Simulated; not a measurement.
The system is Ta2C.

```
Ta C
1.0
     3.10590    0.00000    0.00000
    -1.55295    2.68979    0.00000
     0.00000    0.00000    4.94640
Ta C
2 1
Direct
  0.66667 0.33333 0.74799
  0.33333 0.66667 0.25201
  0.00000 0.00000 0.00000
```

| Property | Result |
| --- | --- |
| Program | unnamed code |
| Task | single point |
| Functional | PBEsol |
| Potentials or basis | built-in PAW |
| Cutoff | 420 eV (not typed: the program's choice for these potentials) |
| k mesh | 10 × 10 × 6 |
| Occupations | fermi-dirac, width 0.05 eV |
| Spin | no spin polarisation |

On this cell: pressure -3.1 GPa; largest force under 0.003 eV/Å; band gap on the k mesh none (metal or under the smearing width).

The same run follows on a disturbed copy (atoms moved at random, drawn with an rms of 0.05 Å):

```xyz
3
Lattice="3.1059 0.0000 0.0000 -1.5530 2.6898 0.0000 0.0000 0.0000 4.9464" Properties=species:S:1:pos:R:3 pbc="T T T"
Ta    1.5776    0.9184    3.7186
Ta   -0.0101    1.7920    1.2819
C     0.0349   -0.0012    0.0297
```

What changes?

The energy (extrapolated to zero smearing) moves by +4.9 meV/atom; pressure -3.5 GPa; largest force 0.546 eV/Å; band gap on the k mesh none (metal or under the smearing width).

Forces in eV/Å, atoms in the order of the input:
```
Ta   0.068 -0.222  0.257
Ta   0.428  0.000 -0.203
C   -0.495  0.222 -0.054
```

Stress tensor (GPa, compression positive):
```
-3.09  0.03  0.98
 0.03 -3.20  0.58
 0.98  0.58 -4.23
```

Caveats: the PAW data sets come from PBE, with cores solved anew for the run's functional, which leaves a small shift of forces and pressure.

Time and hardware: of two timed runs behind this (PBEsol single point; inputs of 3 atoms), the shorter needed 7.1 s of wall time and the longer 41 s, on one thread of Intel Xeon at 2.3 GHz. Launch command: `dft run input.yaml --threads 1 --pin off --max-ram 3584MiB --backend cpu --events-out ev --progress --plain --runs-dir out`. The hosts were shared, and the program was a development build.
